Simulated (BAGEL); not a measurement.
# CH5BN2 (SMILES B1NCN1): a chain of runs

Aim: the energy (HF/cc-pVDZ), then the energy (NEVPT2(2,2)/cc-pVDZ), then the energy (CASPT2(2,2)/cc-pVDZ) of CH5BN2. 

Program for the calculation: BAGEL 1.2.2.

1 further run of the same task is left out (set aside as unsound or not needed).

### 1 The structure to begin with

CH5BN2 has 9 atoms, charge 0, and is taken as a singlet. SMILES: `B1NCN1`. The N2–H6 distance was set to 1.605 Å, away from the relaxed value. At this shape a bond of the SMILES string is far longer than usual.

Bond lengths: B1–N2 1.430 Å, N2–C3 1.458 Å, B1–N4 1.430 Å, C3–N4 1.458 Å, B1–H5 1.191 Å, C3–H7 1.097 Å, C3–H8 1.097 Å, N4–H9 1.003 Å. Some angles: B1–N2–C3 88.7°, N2–B1–N4 92.5°, N2–C3–N4 90.2°, B1–N4–C3 88.7°, N2–B1–H5 133.7°, N4–B1–H5 133.8°, N2–C3–H7 113.7°, N2–C3–H8 114.4°, N4–C3–H7 114.4°, N4–C3–H8 113.7°. A long bond or contact: N2–H6 1.605 Å.

### 2 A single-point energy at HF/cc-pVDZ (density fitting with svp-jkfit) (run 1)

hf.json reads:

```json
{ "bagel" : [

{
  "title" : "molecule",
  "basis" : "cc-pvdz.json",
  "df_basis" : "svp-jkfit",
  "angstrom" : "true",
  "geometry" : [
    { "atom" : "B", "xyz" : [      -1.091626,       0.680674,      -0.345845 ] },
    { "atom" : "N", "xyz" : [       0.210374,       0.126974,      -0.552545 ] },
    { "atom" : "C", "xyz" : [      -0.123426,      -0.925526,       0.400355 ] },
    { "atom" : "N", "xyz" : [      -1.445026,      -0.339326,       0.591855 ] },
    { "atom" : "H", "xyz" : [      -1.663126,       1.628774,      -0.786245 ] },
    { "atom" : "H", "xyz" : [       1.686500,       0.722000,      -0.761500 ] },
    { "atom" : "H", "xyz" : [      -0.133526,      -1.930226,      -0.038745 ] },
    { "atom" : "H", "xyz" : [       0.493374,      -0.927226,       1.306955 ] },
    { "atom" : "H", "xyz" : [      -2.273326,      -0.867526,       0.795355 ] }
  ]
},

{
  "title" : "hf"
},

{
  "title" : "print",
  "file" : "orbitals.molden",
  "orbitals" : "true"
}

]}
```

The basis set cc-pVDZ is read from a file made from the Basis Set Exchange's data (not shown).

Run with:

```console
$ BAGEL_NUM_THREADS=1 BAGEL hf.json > hf.out
```

Log:

```text
* using 1 threads per process

  ===============================================================
  ===============================================================

  *** Geometry ***

  { "atom" : "B", "xyz" : [     -2.062874,      1.286287,     -0.653552 ] },
  { "atom" : "N", "xyz" : [      0.397549,      0.239946,     -1.044159 ] },
  { "atom" : "C", "xyz" : [     -0.233241,     -1.748991,      0.756561 ] },
  { "atom" : "N", "xyz" : [     -2.730703,     -0.641233,      1.118444 ] },
  { "atom" : "H", "xyz" : [     -3.142853,      3.077937,     -1.485788 ] },
  { "atom" : "H", "xyz" : [      3.187023,      1.364382,     -1.439026 ] },
  { "atom" : "H", "xyz" : [     -0.252328,     -3.647599,     -0.073217 ] },
  { "atom" : "H", "xyz" : [      0.932342,     -1.752203,      2.469787 ] },
  { "atom" : "H", "xyz" : [     -4.295964,     -1.639387,      1.503003 ] },

  Number of auxiliary basis functions:      394

  Since a DF basis is specified, we compute 2- and 3-index integrals:
    o Being stored without compression. Storage requirement is 0.021 GB

  Number of basis functions:       81
  Number of electrons      :       30

    * METHOD: MOLECULE                             0.16

  *** RHF ***

  === Nuclear Repulsion ===
   112.4086672026

      * DIIS with orbital gradients will be used.

  === RHF iteration (cc-pvdz.json) ===
      0       -173.97076230          0.02136804           0.03
      1       -174.14134395          0.01674395           0.03
      2       -174.26444535          0.00200963           0.03
      3       -174.26724631          0.00072789           0.03
      4       -174.26755537          0.00023737           0.03
      5       -174.26760229          0.00006111           0.03
      6       -174.26760748          0.00003031           0.03
      7       -174.26760859          0.00001258           0.03
      8       -174.26760888          0.00000645           0.03
      9       -174.26760897          0.00000346           0.03
     10       -174.26760900          0.00000217           0.03
     11       -174.26760901          0.00000105           0.03
     12       -174.26760901          0.00000038           0.03
     13       -174.26760902          0.00000017           0.03
     14       -174.26760902          0.00000008           0.03
     15       -174.26760902          0.00000004           0.03
     16       -174.26760902          0.00000002           0.03
     17       -174.26760902          0.00000001           0.03
    * SCF iteration converged.

    * Permanent dipole moment:
           (   -0.187421,     0.391361,    -0.248455) a.u.

    * METHOD: HF                                   0.69

    * METHOD: PRINT                                0.02

  ===============================================================
```

It took 0.99 s on 1 thread of Arm Neoverse V1, shared host; peak memory 0.15 GiB.

### 3 The energy at NEVPT2(2,2)/cc-pVDZ (density fitting with svp-jkfit) (run 2)

input.json reads:

```json
{ "bagel": [

{
  "title": "molecule",
  "basis": "cc-pvdz.json",
  "df_basis": "svp-jkfit",
  "angstrom": true,
  "geometry": [
    { "atom": "B", "xyz": [   -1.091626,    0.680674,   -0.345845 ] },
    { "atom": "N", "xyz": [    0.210374,    0.126974,   -0.552545 ] },
    { "atom": "C", "xyz": [   -0.123426,   -0.925526,    0.400355 ] },
    { "atom": "N", "xyz": [   -1.445026,   -0.339326,    0.591855 ] },
    { "atom": "H", "xyz": [   -1.663126,    1.628774,   -0.786245 ] },
    { "atom": "H", "xyz": [    1.686500,    0.722000,   -0.761500 ] },
    { "atom": "H", "xyz": [   -0.133526,   -1.930226,   -0.038745 ] },
    { "atom": "H", "xyz": [    0.493374,   -0.927226,    1.306955 ] },
    { "atom": "H", "xyz": [   -2.273326,   -0.867526,    0.795355 ] }
  ]
},
{ "title": "hf", "charge": 0 },
{
  "title": "nevpt2",
  "nstate": 1,
  "nact": 2,
  "nclosed": 14,
  "charge": 0,
  "active": [12, 16],
  "maxiter": 200,
  "natocc": true,
  "ncore": 4
},
{ "title": "print", "file": "orbitals.molden", "orbitals": true }

]}
```

The basis set cc-pVDZ is read from a file made from the Basis Set Exchange's data (not shown).

Run with:

```console
$ BAGEL_NUM_THREADS=1 BAGEL input.json > input.out
```

Log:

```text
* using 1 threads per process

  ===============================================================
  ===============================================================

  *** Geometry ***

  { "atom" : "B", "xyz" : [     -2.062874,      1.286287,     -0.653552 ] },
  { "atom" : "N", "xyz" : [      0.397549,      0.239946,     -1.044159 ] },
  { "atom" : "C", "xyz" : [     -0.233241,     -1.748991,      0.756561 ] },
[... 5 lines of this table left out ...]
  { "atom" : "H", "xyz" : [     -4.295964,     -1.639387,      1.503003 ] },

  Number of auxiliary basis functions:      394

  Since a DF basis is specified, we compute 2- and 3-index integrals:
    o Being stored without compression. Storage requirement is 0.021 GB

[... 18 lines left out ...]
    * SCF iteration converged.
[... 1 line left out ...]
    * Permanent dipole moment:
[... 28 lines left out ...]
    * Second-order optimization converged. *

     guess   0:   closed 1.                   open ..

  === FCI iteration ===

      0  0      -174.26545999     9.18e-02      0.00
      1  0      -174.31149678     7.36e-03      0.00
      2  0 *    -174.31189329     6.14e-16      0.00

     * ci vector, state   0, <S^2> = 0.0000
       2.     0.9693834047
       .2    -0.2455520609

  === DF-NEVPT2 calculation ===

    * 3-index integral transformation done
    * assembly done

      NEVPT2 correlation energy:   -0.5309557942      0.17

          (+0)     -0.4526140611
          (+0)'    -0.0229051497
          (+1)     -0.0135074969
          (+1)'    -0.0000000000
          (+2)     -0.0004949342
          (-1)     -0.0371631914
          (-1)'     0.0000000000
          (-2)     -0.0042709610

      NEVPT2 total energy:       -174.8428490871

    * METHOD: NEVPT2                               2.70

    * METHOD: PRINT                                0.02

  ===============================================================
```

Wall time 3.9 s (1 thread of Arm Neoverse V1, shared host); peak memory 0.15 GiB.

### 4 A single-point energy at CASPT2(2,2)/cc-pVDZ (density fitting with svp-jkfit) (run 3)

calc.json reads:

```json
{ "bagel" : [

{
  "title" : "molecule",
  "basis" : "cc-pvdz.json",
  "df_basis" : "svp-jkfit",
  "angstrom" : "true",
  "geometry" : [
    { "atom" : "B", "xyz" : [   -1.091626,    0.680674,   -0.345845 ] },
    { "atom" : "N", "xyz" : [    0.210374,    0.126974,   -0.552545 ] },
    { "atom" : "C", "xyz" : [   -0.123426,   -0.925526,    0.400355 ] },
    { "atom" : "N", "xyz" : [   -1.445026,   -0.339326,    0.591855 ] },
    { "atom" : "H", "xyz" : [   -1.663126,    1.628774,   -0.786245 ] },
    { "atom" : "H", "xyz" : [    1.686500,    0.722000,   -0.761500 ] },
    { "atom" : "H", "xyz" : [   -0.133526,   -1.930226,   -0.038745 ] },
    { "atom" : "H", "xyz" : [    0.493374,   -0.927226,    1.306955 ] },
    { "atom" : "H", "xyz" : [   -2.273326,   -0.867526,    0.795355 ] }
  ]
},
{ "title" : "hf" },
{ "title" : "casscf", "nstate" : 1, "nact" : 2, "nclosed" : 14, "active" : [12, 16], "maxiter" : 200, "natocc" : "true" },
{ "title" : "print", "file" : "orbitals.molden", "orbitals" : "true" },
{ "title" : "smith", "method" : "caspt2", "ms" : "true", "xms" : "true", "sssr" : "true", "shift" : 0.2, "shift_imag" : "true", "ncore" : 4 }

]}
```

The basis set cc-pVDZ is read from a file made from the Basis Set Exchange's data (not shown).

Run with:

```console
$ BAGEL_NUM_THREADS=1 BAGEL calc.json > calc.out
```

Log:

```text
* using 1 threads per process

  ===============================================================
  ===============================================================

  *** Geometry ***

  { "atom" : "B", "xyz" : [     -2.062874,      1.286287,     -0.653552 ] },
  { "atom" : "N", "xyz" : [      0.397549,      0.239946,     -1.044159 ] },
  { "atom" : "C", "xyz" : [     -0.233241,     -1.748991,      0.756561 ] },
[... 5 lines of this table left out ...]
  { "atom" : "H", "xyz" : [     -4.295964,     -1.639387,      1.503003 ] },

  Number of auxiliary basis functions:      394

  Since a DF basis is specified, we compute 2- and 3-index integrals:
    o Being stored without compression. Storage requirement is 0.021 GB

[... 18 lines left out ...]
    * SCF iteration converged.
[... 1 line left out ...]
    * Permanent dipole moment:
[... 27 lines left out ...]
    * Second-order optimization converged. *
[... 9 lines left out ...]
     * ci vector, state   0, <S^2> = 0.0000
[... 16 lines left out ...]
    * Zeroth order energy : state  0       -0.8591513415
[... 4 lines left out ...]
       #      aibj      arbs      arbi      airj      risj      airs      arst      rist         Etot      error   time
[... 2 lines left out ...]
       0  -0.45166  -0.00517  -0.03869  -0.01445  -0.00071  -0.02101  -0.00000  -0.00000   -0.5316897  0.0014282   0.07
       1  -0.45183  -0.00520  -0.03884  -0.01464  -0.00075  -0.02134  -0.00000  -0.00000   -0.5326123  0.0002188   0.06
       2  -0.45185  -0.00520  -0.03883  -0.01464  -0.00076  -0.02135  -0.00000  -0.00000   -0.5326391  0.0000475   0.06
       3  -0.45185  -0.00521  -0.03883  -0.01464  -0.00076  -0.02135  -0.00000  -0.00000   -0.5326402  0.0000105   0.06
       4  -0.45185  -0.00521  -0.03883  -0.01464  -0.00076  -0.02135   0.00000  -0.00000   -0.5326402  0.0000021   0.06
       5  -0.45185  -0.00521  -0.03883  -0.01464  -0.00076  -0.02135   0.00000   0.00000   -0.5326402  0.0000004   0.07

      ------------------------------------------------------------------------------------------------------------------

    * CASPT2 energy : state  0     -174.8472789614
        w/o shift correction       -174.8445335128
        reference weight              0.8486681094

    * METHOD: SMITH                                0.54

  ===============================================================
```

Run time: 4.2 s. Hardware: 1 thread of Arm Neoverse V1, shared host; peak memory 0.17 GiB.

### 5 Summary of results

```
                                quantity          value
         run 1, HF/cc-pVDZ: total energy  -174.26761 Eh
        run 1, HF/cc-pVDZ: dipole moment         1.27 D
          run 1, HF/cc-pVDZ: HOMO energy      -10.08 eV
          run 1, HF/cc-pVDZ: LUMO energy        2.29 eV
        run 1, HF/cc-pVDZ: HOMO–LUMO gap       12.37 eV
run 2, NEVPT2(2,2)/cc-pVDZ: total energy  -174.84285 Eh
run 3, CASPT2(2,2)/cc-pVDZ: total energy  -174.84728 Eh
```
